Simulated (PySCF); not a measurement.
# GeF2 (SMILES [F][Ge][F]): levels of theory compared

Wanted: a comparison of 4 runs (BCCD(T)/STO-3G, CCSDT(Q)/STO-3G, NEVPT2(2,2)/STO-3G, QCISD(T)/STO-3G) of GeF2. 

The calculation is run with PySCF 2.14.0.

6 further runs of the same task are left out: 6 set aside as unsound or not needed.

### Step 1. The system as given

GeF2 has 3 atoms, charge 0, and is taken as a singlet. SMILES: `[F][Ge][F]`. The shape comes from GFN2-xTB, which is rough for such elements, and wasn't checked as a minimum.

Bond lengths: Ge1–F2 1.800 Å, Ge1–F3 1.798 Å. Angles: F2–Ge1–F3 94.7°.

### Step 2. A single-point energy at BCCD(T)/STO-3G (run 1)

The input, mol.xyz:

```xyz
3

Ge     0.004500    -0.007920    -0.812340
F      1.320810    -0.018750     0.415140
F     -1.325320     0.026670     0.397200
```

The input, input.py:

```python
# GeF2
from pyscf import gto, cc
from pyscf.cc.bccd import bccd_kernel_

mol = gto.M(
    atom='mol.xyz',
    spin=0,
    max_memory=1860,
    basis='sto-3g',
    verbose=4,
)

calc0 = mol.RHF()
calc0.conv_tol = 1e-10
calc0.kernel()
if not calc0.converged:
    calc0 = calc0.newton().run(calc0.mo_coeff, calc0.mo_occ)

mycc = cc.CCSD(calc0, frozen=11).run()
mycc = bccd_kernel_(mycc, diis=True)
e_t = mycc.ccsd_t()
energy = mycc.e_tot + e_t
print('E(%s) = %.9f' % ('BCCD(T)', energy))
```

Command:

```bash
$ OMP_NUM_THREADS=1 python input.py
```

Log:

```text
PySCF version 2.14.0

[INPUT] num. atoms = 3
[INPUT] num. electrons = 50
[INPUT] charge = 0
[INPUT] spin (= nelec alpha-beta = 2S) = 0
[INPUT] symmetry False subgroup None
[INPUT] Mole.unit = angstrom
[INPUT] Symbol           X                Y                Z      unit          X                Y                Z       unit  Magmom
[INPUT]  1 Ge     0.004500000000  -0.007920000000  -0.812340000000 AA    0.008503767561  -0.014966630907  -1.535100120029 Bohr   0.0
[INPUT]  2 F      1.320810000000  -0.018750000000   0.415140000000 AA    2.495969162587  -0.035432364836   0.784500903352 Bohr   0.0
[INPUT]  3 F     -1.325320000000   0.026670000000   0.397200000000 AA   -2.504491827409   0.050398995742   0.750599216677 Bohr   0.0

nuclear repulsion = 185.635829658729
number of shells = 14
number of NR pGTOs = 84
number of NR cGTOs = 28
basis = sto-3g
ecp = {}

[... 39 lines left out ...]
converged SCF energy = -2247.80763756089
[... 12 lines left out ...]
Init t2, MP2 energy = -2247.88516467011  E_corr(MP2) -0.0775271092236364
[... 13 lines left out ...]
CCSD converged
[... 27 lines left out ...]
CCSD converged
[... 25 lines left out ...]
CCSD converged
[... 23 lines left out ...]
CCSD converged
[... 3 lines left out ...]
******** <class 'pyscf.cc.ccsd.CCSD'> ********
CC2 = 0
CCSD nocc = 14, nmo = 17
frozen orbitals 11
max_cycle = 50
direct = 0
conv_tol = 1e-07
conv_tol_normt = 1e-05
diis_space = 6
diis_start_cycle = 0
diis_start_energy_diff = 1e+09
Init E_corr(CCSD) = -0.10176813823326
cycle = 1  E_corr(CCSD) = -0.101771947563966  dE = -3.80933071e-06  norm(t1,t2) = 2.38668e-05
cycle = 2  E_corr(CCSD) = -0.101768954234747  dE = 2.99332922e-06  norm(t1,t2) = 9.80349e-06
cycle = 3  E_corr(CCSD) = -0.101770001828877  dE = -1.04759413e-06  norm(t1,t2) = 7.03326e-06
cycle = 4  E_corr(CCSD) = -0.101769903810117  dE = 9.80187592e-08  norm(t1,t2) = 2.79476e-06
CCSD converged
E(CCSD) = -2247.896290032097  E_corr = -0.1017699038101175
BCC iter:    3  E:   -2247.896290032097  dE:    7.798e-07  |t1|:    1.365e-06
CCSD(T) correction = -0.0156116163870769
E(BCCD(T)) = -2247.911901648
```

Wall time 0.62 s (1 thread of AMD EPYC 9R45 (Zen 5), shared host); peak memory 0.12 GiB.

### Step 3. The energy at CCSDT(Q)/STO-3G (run 2)

The input, input.py:

```python
# GeF2
from pyscf import gto, scf, cc

mol = gto.M(
    atom='''
Ge   0.004500  -0.007920  -0.812340
F    1.320810  -0.018750   0.415140
F   -1.325320   0.026670   0.397200
''',
    verbose=3,
    max_memory=1860,
    basis='sto-3g',
    charge=0,
)

myscf = scf.RHF(mol)
myscf.conv_tol = 1e-10
myscf.kernel()
if not myscf.converged:
    myscf = myscf.newton().run(myscf.mo_coeff, myscf.mo_occ)

mycc = cc.CCSDT(myscf, frozen=11)
mycc.kernel()
e_bracket, e_q = mycc.ccsdt_q()
e_final = mycc.e_tot + e_q
print('Final energy', e_final)
```

Command:

```bash
$ OMP_NUM_THREADS=1 python input.py
```

Log:

```text
converged SCF energy = -2247.80763756089
_make_eris_incore_RCCSDT

WARN: A large `blksize` is being used, which may cause large memory consumption
      for storing contraction intermediates. If memory is sufficient, consider using
      `pyscf.cc.rccsdt_highm.RCCSDT` instead.

RCCSDT converged
E(RCCSDT) = -2247.91270406159   E_corr = -0.1050665007006601
E_corr(same-spin) = -0.0216435277145546
E_corr(oppo-spin) = -0.0834229729861055
_make_eris_incore_RCCSDT
Final energy -2247.9146491553297
```

Run time: 4.5 s. Hardware: 1 thread of AMD EPYC 9R45 (Zen 5), shared host; peak memory 0.11 GiB.

Run 3 isn't shown in full; the table further down has it.

### Step 4. A single-point energy at QCISD(T)/STO-3G (run 4)

The input, input.py:

```python
from pyscf import gto, cc

molecule = gto.Mole()
molecule.atom = '''
Ge     0.008504    -0.014967    -1.535100
F      2.495969    -0.035432     0.784501
F     -2.504492     0.050399     0.750599
'''
molecule.unit = 'bohr'
molecule.max_memory = 1860
molecule.basis = 'sto-3g'
molecule.verbose = 4
molecule.build()

mf = molecule.RHF()
mf.conv_tol = 1e-10
mf.kernel()
if not mf.converged:
    mf = mf.newton().run(mf.mo_coeff, mf.mo_occ)

mycc = cc.QCISD(mf, frozen=11)
mycc.kernel()
e_t = mycc.qcisd_t()
e_final = mycc.e_tot + e_t
print('Final energy', e_final)
```

Command:

```bash
$ OMP_NUM_THREADS=1 python input.py
```

Log:

```text
PySCF version 2.14.0

[INPUT] num. atoms = 3
[INPUT] num. electrons = 50
[INPUT] charge = 0
[INPUT] spin (= nelec alpha-beta = 2S) = 0
[INPUT] symmetry False subgroup None
[INPUT] Mole.unit = bohr
[INPUT] Symbol           X                Y                Z      unit          X                Y                Z       unit  Magmom
[INPUT]  1 Ge     0.004500123002  -0.007920195316  -0.812339936483 AA    0.008504000000  -0.014967000000  -1.535100000000 Bohr   0.0
[INPUT]  2 F      1.320809913963  -0.018749806937   0.415140051144 AA    2.495969000000  -0.035432000000   0.784501000000 Bohr   0.0
[INPUT]  3 F     -1.325320091331   0.026670002253   0.397199885339 AA   -2.504492000000   0.050399000000   0.750599000000 Bohr   0.0

nuclear repulsion = 185.635835336688
number of shells = 14
number of NR pGTOs = 84
number of NR cGTOs = 28
basis = sto-3g
ecp = {}

[... 39 lines left out ...]
converged SCF energy = -2247.80763757633
[... 11 lines left out ...]
Init t2, MP2 energy = -2247.88516468334  E_corr(MP2) -0.077527107007121
[... 14 lines left out ...]
QCISD converged
[... 2 lines left out ...]
Final energy -2247.91490529432
```

It took 0.48 s on 1 thread of AMD EPYC 9R45 (Zen 5), shared host; peak memory 0.12 GiB.

### Step 5. Overview of the runs

| run | level | frozen core orbitals | active selection | energy (Eh) | correlation energy (mEh) | wall time |
| --- | --- | --- | --- | --- | --- | --- |
| 1 | BCCD(T)/STO-3G | 11 | – | -2247.911902 | -104.3 | 0.62 s |
| 2 | CCSDT(Q)/STO-3G | 11 | – | -2247.914649 | -107.0 | 4.5 s |
| 3 | NEVPT2(2,2)/STO-3G | – | mp2 natural orbitals | -2247.884723 | – | 0.8 s |
| 4 | QCISD(T)/STO-3G | 11 | – | -2247.914905 | -107.3 | 0.48 s |

### Step 6. Results

| quantity | value |
| --- | --- |
| run 4: total energy | -2247.91491 Eh |
| run 4: dipole moment (Hartree–Fock density) | 1.20 D |
| run 4: HOMO energy (Hartree–Fock orbitals) | -7.18 eV |
| run 4: LUMO energy (Hartree–Fock orbitals) | 4.85 eV |
| run 4: HOMO–LUMO gap (Hartree–Fock orbitals) | 12.03 eV |
| run 4: correlation energy (11 core orbitals frozen) | -107.3 mEh |
| run 4: (T) correction | -9.72 mEh |
| run 4: T1 diagnostic | 0.026 |

In words: In runs 1, 2, 3, 4 the basis is minimal, so the values are rough. All runs together took 6.4 s, the longest 4.5 s.
